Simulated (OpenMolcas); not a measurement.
**Fe³⁺ with 5 ligands (fluoride): CASSCF and CASPT2 levels and susceptibility**

Which state of Fe³⁺ lies lowest among these ligands, how large is the field, and what χT follows?

Method: state-averaged CASSCF and CASPT2, spin-orbit coupling by RASSI with atomic mean-field integrals. Code: OpenMolcas 26.06.

### 1 The system

* Species: Fe³⁺ (iron, Z = 26, 23 electrons)
* Basis: ANO-RCC-VDZP [5s4p2d1f], 119 functions with the ligands
* Scalar Hamiltonian: DKH2, point nucleus
* Inactive shells: 1s 2s 2p 3s 3p of the metal, and all ligand shells
* Active space: 5 electrons in 5 orbitals (3d)
* Some configurations of this space: 3d5
* Orbitals: optimised for each spin and parity, averaged over all roots

The outer shells:

3d5
```
3d [↑ ][↑ ][↑ ][↑ ][↑ ]
```

Fe³⁺ is taken with 5 ligands (fluoride, ammonia on the axis) in square pyramid coordination (Cs) at 1.89 Å, the axial distance 2.200 Å. Ligand basis ANO-RCC-VDZP. The distances are assumed, not relaxed.

```xyz
9

Fe    0.0000    0.0000    0.0000
F     1.8900    0.0000    0.0000
F     0.0000    1.8900    0.0000
F    -1.8900    0.0000    0.0000
F     0.0000   -1.8900    0.0000
N     0.0000    0.0000    2.2000
H     0.9457    0.0000    2.5821
H    -0.4729    0.8190    2.5821
H    -0.4729   -0.8190    2.5821
```

Each step is its own input file, run in one work folder so that later steps find the files of earlier ones. Labels, J, g values, rates, χT and fits are worked out afterwards by a script from the matrices that RASSI stores.

### 2 One- and two-electron integrals

Input file a.inp:

```
&GATEWAY
Coord
9

Fe 0.0 0.0 0.0
F 1.890000 0.000000 0.000000
F 0.000000 1.890000 0.000000
F -1.890000 0.000000 0.000000
F 0.000000 -1.890000 0.000000
N 0.000000 0.000000 2.199960
H 0.945728 0.000000 2.582059
H -0.472864 0.819024 2.582059
H -0.472864 -0.819024 2.582059
Basis=Fe.ANO-RCC-VDZP,F.ANO-RCC-VDZP,H.ANO-RCC-VDZP,N.ANO-RCC-VDZP
Group=NoSym
NoMove
AngMom=0.0 0.0 0.0
AMFI
RICD
XField
5 Angstrom 0
4.290000 0.000000 0.000000 0.200000
0.000000 4.290000 0.000000 0.200000
-4.290000 0.000000 0.000000 0.200000
0.000000 -4.290000 0.000000 0.200000
0.000000 0.000000 5.599960 0.200000
&SEWARD
```

Command:

```sh
OMP_NUM_THREADS=1 MOLCAS_MEM=2457 MOLCAS_PROJECT=a pymolcas a.inp > a.log
```

Standard output:

```text
Basis set label: FE.ANO-RCC...5S4P2D1F.

      Electronic valence basis set:
      ------------------
      Associated Effective Charge  26.000000 au
      Associated Actual Charge     26.000000 au
      Nuclear Model: Point charge

      Shell  nPrim  nBasis  Cartesian Spherical Contaminant
         s      21       5        X
         p      15       4        X
         d      10       2                 X
         f       6       1                 X
                  Relativistic Douglas-Kroll-Hess integrals:
                    - DKH order of Hamiltonian: 2
                    - DKH order of Properties : 0
                  Atomic mean-field integrals
```

### 3 CASSCF: sextets, 1 root

Input file a.inp:

```
&RASSCF
FileOrb=start.orb
Symmetry=1
Spin=6
nActEl=5 0 0
Inactive=34
Ras2=5
CIRoot=1 1 1
SDav=1
CIMx=300
Iter=150 100
PrWF=0.3
OrbListing=Nothing
MaxOrb=0
LevShft=1.0
>>> COPY $Project.JobIph JOB001
```

Command:

```sh
OMP_NUM_THREADS=1 MOLCAS_MEM=2457 MOLCAS_PROJECT=a pymolcas a.inp > a.log
```

start.orb holds start orbitals that the driver prepared beforehand, or those of the step before.

Standard output (excerpt; [...] marks lines left out):

```text
[...]
      Number of active orbitals                  5
[...]
      Spin quantum number                      2.5
[...]
      Active orbitals                            5
[...]
      Number of CSFs                             1
      Number of root(s) required                 1
[...]
      Convergence after 14 iterations
[...]
      Natural orbitals and occupation numbers for root  1
      sym 1:   1.000000   1.000000   1.000000   1.000000   1.000000
::    RASSCF root number  1 Total energy:  -1726.23308448
```

### 4 Reference wave functions, quartets, 24 roots

Input file a.inp:

```
&RASSCF
FileOrb=start.orb
Symmetry=1
Spin=4
nActEl=5 0 0
Inactive=34
Ras2=5
CIRoot=24 24 1
SDav=24
CIMx=300
Iter=150 100
PrWF=0.3
OrbListing=Nothing
MaxOrb=0
LevShft=1.0
>>> COPY $Project.JobIph JOB002
```

Standard output (excerpt; [...] marks lines left out):

```text
[...]
      Number of active orbitals                  5
[...]
      Spin quantum number                      1.5
[...]
      Active orbitals                            5
[...]
      Number of CSFs                            24
      Number of root(s) required                24
[...]
      Convergence after 12 iterations
[...]
      Natural orbitals and occupation numbers for root  1
      sym 1:   1.952026   1.000000   1.000072   0.999928   0.047974
      Natural orbitals and occupation numbers for root  2
      sym 1:   1.023852   0.976148   0.081303   1.915537   1.003160
      Natural orbitals and occupation numbers for root  3
      sym 1:   1.023851   1.915537   1.003160   0.976148   0.081302
::    RASSCF root number  1 Total energy:  -1726.12584661
::    RASSCF root number  2 Total energy:  -1726.12249410
::    RASSCF root number  3 Total energy:  -1726.12249348
[...]
::    RASSCF root number 21 Total energy:  -1725.96044052
::    RASSCF root number 22 Total energy:  -1725.94209429
::    RASSCF root number 23 Total energy:  -1725.92756926
::    RASSCF root number 24 Total energy:  -1725.92756725
```

### 5 CASSCF: doublets, 75 roots

Input file a.inp:

```
&RASSCF
FileOrb=start.orb
Symmetry=1
Spin=2
nActEl=5 0 0
Inactive=34
Ras2=5
CIRoot=75 75 1
SDav=75
CIMx=300
Iter=150 100
PrWF=0.3
OrbListing=Nothing
MaxOrb=0
LevShft=1.0
>>> COPY $Project.JobIph JOB003
```

Standard output (excerpt; [...] marks lines left out):

```text
[...]
      Number of active orbitals                  5
[...]
      Spin quantum number                      0.5
[...]
      Active orbitals                            5
[...]
      Number of CSFs                            75
      Number of root(s) required                75
[...]
      Convergence after 12 iterations
[...]
      Natural orbitals and occupation numbers for root  1
      sym 1:   1.044234   1.888278   0.094470   1.888280   0.084738
      Natural orbitals and occupation numbers for root  2
      sym 1:   1.261055   1.668107   0.051320   0.385127   1.634392
      Natural orbitals and occupation numbers for root  3
      sym 1:   1.634372   1.668089   0.051321   0.385145   1.261073
::    RASSCF root number  1 Total energy:  -1726.07183861
::    RASSCF root number  2 Total energy:  -1726.06550143
::    RASSCF root number  3 Total energy:  -1726.06550093
[...]
::    RASSCF root number 27 Total energy:  -1725.96621078
::    RASSCF root number 28 Total energy:  -1725.96573495
::    RASSCF root number 29 Total energy:  -1725.96521948
::    RASSCF root number 30 Total energy:  -1725.96461104
```

### 6 State interaction with spin-orbit coupling

Input file a.inp:

```
&RASSI
NrOfJobIphs=3 1 24 75
1
1 2 3 4 5 6 7 8 9 10 11 12 13 14 15 16 17 18 19 20 21 22 23 24
1 2 3 4 5 6 7 8 9 10 11 12 13 14 15 16 17 18 19 20 21 22 23 24 25 26 27
28 29 30 31 32 33 34 35 36 37 38 39 40 41 42 43 44 45 46 47 48 49 50 51
52 53 54 55 56 57 58 59 60 61 62 63 64 65 66 67 68 69 70 71 72 73 74 75
IphNames
JOB001
JOB002
JOB003
EJob
SpinOrbit
DIPRint=1.0
SOCoupling=1000.0
Subsets=2
Property=9
'ANGMOM' 1 'ANGMOM' 2 'ANGMOM' 3 'MLTPL  1' 1 'MLTPL  1' 2 'MLTPL  1' 3
'AMFI' 1 'AMFI' 2 'AMFI' 3
SOProperty=3
'ANGMOM' 1 'ANGMOM' 2 'ANGMOM' 3
```

Command:

```sh
OMP_NUM_THREADS=1 MOLCAS_MEM=2457 MOLCAS_PROJECT=a pymolcas a.inp > a.log
```

Standard output:

```text
SPIN-FREE ENERGIES:
  (Shifted by EMIN (a.u.) =      -1726.2330844786)

 SF State       Relative EMIN(au)   Rel lowest level(eV)    D:o, cm**(-1)

     1             0.0000000000        0.0000000000              0.0000
     2             0.1072378693        2.9180910808          23535.9918
     3             0.1105903832        3.0093176316          24271.7836
     4             0.1105910030        3.0093344984          24271.9196
     5             0.1327220938        3.6115521579          29129.1326
     6             0.1502239076        4.0878007733          32970.3367
     7             0.1502243412        4.0878125715          32970.4319
     8             0.1546000288        4.2068810962          33930.7843
     9             0.1565676063        4.2604216081          34362.6177
    10             0.1574926378        4.2855929991          34565.6386
    26             0.1612458676        4.3877235847          35389.3774
    27             0.1675830482        4.5601670533          36780.2277
    28             0.1675835505        4.5601807200          36780.3380
    11             0.1777409549        4.8365777757          39009.6306
    12             0.1777413197        4.8365877033          39009.7106
    29             0.1787019424        4.8627275765          39220.5429
    13             0.1791874911        4.8759400310          39327.1086
    30             0.1859528299        5.0600342767          40811.9288
    31             0.1878201297        5.1108460950          41221.7537
    32             0.1889611282        5.1418942447          41472.1740
    33             0.1889616706        5.1419090046          41472.2930
    14             0.1938360212        5.2745468420          42542.0893
    15             0.1939534407        5.2777419897          42567.8599
    34             0.1951429852        5.3101111442          42828.9347
    16             0.2019066146        5.4941588746          44313.3798
    17             0.2019067294        5.4941619994          44313.4050
    35             0.2035007322        5.5375370242          44663.2482
    36             0.2035011115        5.5375473454          44663.3314
    37             0.2122618924        5.7759403397          46586.1006
    38             0.2122622552        5.7759502113          46586.1802
    39             0.2149479612        5.8490319948          47175.6245
    40             0.2176055362        5.9213482959          47758.8948
    18             0.2213619788        6.0235663062          48583.3387
    41             0.2252574619        6.1295678004          49438.2984
    42             0.2273880365        6.1875436887          49905.9055
    43             0.2281510891        6.2083074077          50073.3762
    44             0.2303993036        6.2694844416          50566.8022
    45             0.2303999435        6.2695018535          50566.9427
    46             0.2352969067        6.4027550101          51641.7019
    47             0.2406675958        6.5488989054          52820.4319
Eigenvalues of complex Hamiltonian:
   -----------------------------------
  (Shifted by EMIN (a.u.) =      -1726.2330844786)

 SO State       Relative EMIN(au)   Rel lowest level(eV)    D:o, cm**(-1)

     1            -0.0001363774        0.0000000000              0.0000
     2            -0.0001363774        0.0000000000              0.0000
     3            -0.0001341572        0.0000604147              0.4873
     4            -0.0001341572        0.0000604147              0.4873
     5            -0.0001297217        0.0001811094              1.4607
     6            -0.0001297217        0.0001811094              1.4607
     7             0.1068017735        2.9099353284          23470.2112
     8             0.1068017735        2.9099353284          23470.2112
     9             0.1069394708        2.9136822617          23500.4323
    10             0.1069394708        2.9136822617          23500.4323
    11             0.1098339704        2.9924456100          24135.7015
    12             0.1098339704        2.9924456100          24135.7015
    13             0.1104501939        3.0092139057          24270.9470
    14             0.1104501939        3.0092139057          24270.9470
    15             0.1107044935        3.0161337503          24326.7593
    16             0.1107044935        3.0161337503          24326.7593
    17             0.1111031238        3.0269810319          24414.2485
    18             0.1111031238        3.0269810319          24414.2485
    19             0.1325814059        3.6114348631          29128.1866
    20             0.1325814059        3.6114348631          29128.1866
    21             0.1326757848        3.6140030424          29148.9003
    22             0.1326757848        3.6140030424          29148.9003
    23             0.1496259706        4.0752410975          32869.0361
    24             0.1496259706        4.0752410975          32869.0361
    25             0.1497654593        4.0790367771          32899.6503
    26             0.1497654593        4.0790367771          32899.6503
    27             0.1500960691        4.0880331291          32972.2108
    28             0.1500960691        4.0880331291          32972.2108
    29             0.1505431429        4.1001986271          33070.3322
    30             0.1505431429        4.1001986271          33070.3322
    31             0.1544121862        4.2054806575          33919.4890
    32             0.1544121862        4.2054806575          33919.4890
    33             0.1544371289        4.2061593841          33924.9633
    34             0.1544371289        4.2061593841          33924.9633
    35             0.1564048891        4.2597048657          34356.8368
    36             0.1564048891        4.2597048657          34356.8368
    37             0.1564256085        4.2602686684          34361.3841
    38             0.1564256085        4.2602686684          34361.3841
    39             0.1572839535        4.2836254279          34549.7691
    40             0.1572839535        4.2836254279          34549.7691
    41             0.1573420327        4.2852058430          34562.5160
Weights of the five most important spin-orbit-free states for each spin-orbit state.

 SO State  Total energy (au)           Spin-free states, spin, and weights
 -------------------------------------------------------------------------------------------------------
    1        -0.000136       1 2.5  0.9991    2 1.5  0.0004   18 1.5  0.0002    3 1.5  0.0001    4 1.5  0.0001
    2        -0.000136       1 2.5  0.9991    2 1.5  0.0004   18 1.5  0.0002    3 1.5  0.0001    4 1.5  0.0001
    3        -0.000134       1 2.5  0.9991    2 1.5  0.0003   18 1.5  0.0001    4 1.5  0.0001    3 1.5  0.0001
    4        -0.000134       1 2.5  0.9991    2 1.5  0.0003   18 1.5  0.0001    4 1.5  0.0001    3 1.5  0.0001
    5        -0.000130       1 2.5  0.9992   16 1.5  0.0002   17 1.5  0.0002    4 1.5  0.0002    3 1.5  0.0002
    6        -0.000130       1 2.5  0.9992   16 1.5  0.0002   17 1.5  0.0002    4 1.5  0.0002    3 1.5  0.0002
    7         0.106802       2 1.5  0.8980    3 1.5  0.0499    4 1.5  0.0498    1 2.5  0.0005   43 0.5  0.0003
    8         0.106802       2 1.5  0.8980    3 1.5  0.0499    4 1.5  0.0498    1 2.5  0.0005   43 0.5  0.0003
    9         0.106939       2 1.5  0.9657    4 1.5  0.0157    3 1.5  0.0157   28 0.5  0.0005   27 0.5  0.0005
   10         0.106939       2 1.5  0.9657    4 1.5  0.0157    3 1.5  0.0157   28 0.5  0.0005   27 0.5  0.0005
   11         0.109834       3 1.5  0.4880    4 1.5  0.4875    2 1.5  0.0227   41 0.5  0.0004   11 1.5  0.0002
   12         0.109834       3 1.5  0.4880    4 1.5  0.4875    2 1.5  0.0227   41 0.5  0.0004   11 1.5  0.0002
```

These steps: 64 s of run time, 1 thread of Arm Neoverse V1, shared host.

States without spin-orbit coupling:

| state | degeneracy | E (cm-1) |
| --- | --- | --- |
| sextet | 1 | 0 |
| quartet | 1 | 23536 |
| quartet | 2 | 24272 |
| quartet | 1 | 29129 |
| quartet | 2 | 32970 |
| quartet | 1 | 33931 |
| quartet | 1 | 34363 |
| quartet | 1 | 34566 |
| doublet | 1 | 35389 |
| doublet | 2 | 36780 |
| quartet | 2 | 39010 |
| doublet | 1 | 39221 |
| quartet | 1 | 39327 |
| doublet | 1 | 40812 |
| doublet | 1 | 41222 |
| doublet | 2 | 41472 |
| quartet | 1 | 42542 |
| quartet | 1 | 42568 |
| doublet | 1 | 42829 |
| quartet | 2 | 44313 |
| doublet | 2 | 44663 |
| doublet | 2 | 46586 |
| doublet | 1 | 47176 |
| doublet | 1 | 47759 |

With spin-orbit coupling:

```json
{"E (cm-1)": "0.0", "Degeneracy": "2", "2S+1": "6", "g": "2.00 6.01 6.01"}
{"E (cm-1)": "0.5", "Degeneracy": "2", "2S+1": "6", "g": "0.02 0.02 6.01"}
{"E (cm-1)": "1.5", "Degeneracy": "2", "2S+1": "6", "g": "0.02 0.02 10.01"}
{"E (cm-1)": "23470", "Degeneracy": "2", "2S+1": "4", "g": "2.02 4.55 4.55"}
{"E (cm-1)": "23500", "Degeneracy": "2", "2S+1": "4", "g": "0.04 0.04 5.80"}
{"E (cm-1)": "24136", "Degeneracy": "2", "2S+1": "4", "g": "1.91 1.91 6.49"}
{"E (cm-1)": "24271", "Degeneracy": "2", "2S+1": "4", "g": "1.34 1.34 2.63"}
{"E (cm-1)": "24327", "Degeneracy": "2", "2S+1": "4", "g": "0.52 2.59 2.59"}
{"E (cm-1)": "24414", "Degeneracy": "2", "2S+1": "4", "g": "2.40 2.40 3.16"}
{"E (cm-1)": "29128", "Degeneracy": "2", "2S+1": "4", "g": "0.00 0.00 5.79"}
{"E (cm-1)": "29149", "Degeneracy": "2", "2S+1": "4", "g": "1.93 3.68 3.68"}
{"E (cm-1)": "32869", "Degeneracy": "2", "2S+1": "4", "g": "1.55 1.55 5.57"}
{"E (cm-1)": "32900", "Degeneracy": "2", "2S+1": "4", "g": "1.49 1.76 1.76"}
{"E (cm-1)": "32972", "Degeneracy": "2", "2S+1": "4", "g": "0.56 0.56 2.13"}
{"E (cm-1)": "33070", "Degeneracy": "2", "2S+1": "4", "g": "0.43 0.43 6.24"}
{"E (cm-1)": "33919", "Degeneracy": "2", "2S+1": "4", "g": "1.99 4.08 4.08"}
{"E (cm-1)": "33925", "Degeneracy": "2", "2S+1": "4", "g": "0.00 0.00 5.96"}
{"E (cm-1)": "34357", "Degeneracy": "2", "2S+1": "4", "g": "1.99 3.77 3.77"}
{"E (cm-1)": "34361", "Degeneracy": "2", "2S+1": "4", "g": "0.00 0.00 5.99"}
{"E (cm-1)": "34550", "Degeneracy": "2", "2S+1": "4", "g": "2.04 4.20 4.20"}
{"E (cm-1)": "34563", "Degeneracy": "2", "2S+1": "4", "g": "0.01 0.01 6.19"}
{"E (cm-1)": "35355", "Degeneracy": "2", "2S+1": "2", "g": "1.57 3.12 3.12"}
{"E (cm-1)": "36755", "Degeneracy": "2", "2S+1": "2", "g": "1.24 1.24 2.26"}
{"E (cm-1)": "36920", "Degeneracy": "2", "2S+1": "2", "g": "0.89 0.89 1.58"}
```

The table of states holds 24 of 77 computed; the rest, higher up, is left out. Principal g values are given for doublets only; a zero marks a field direction without first-order Zeeman splitting.

Powder χT (cm³ K/mol): 4.34 at 2 K, 4.38 at 5 K, 4.38 at 10 K, 4.38 at 20 K, 4.39 at 50 K, 4.39 at 100 K, 4.39 at 150 K, 4.39 at 200 K, 4.39 at 250 K, 4.39 at 300 K.

The orbitals of the open shell are 89 to 98 % metal; the Mulliken charge of the metal is +1.98 e.

(Continued in part 2 of 2.)
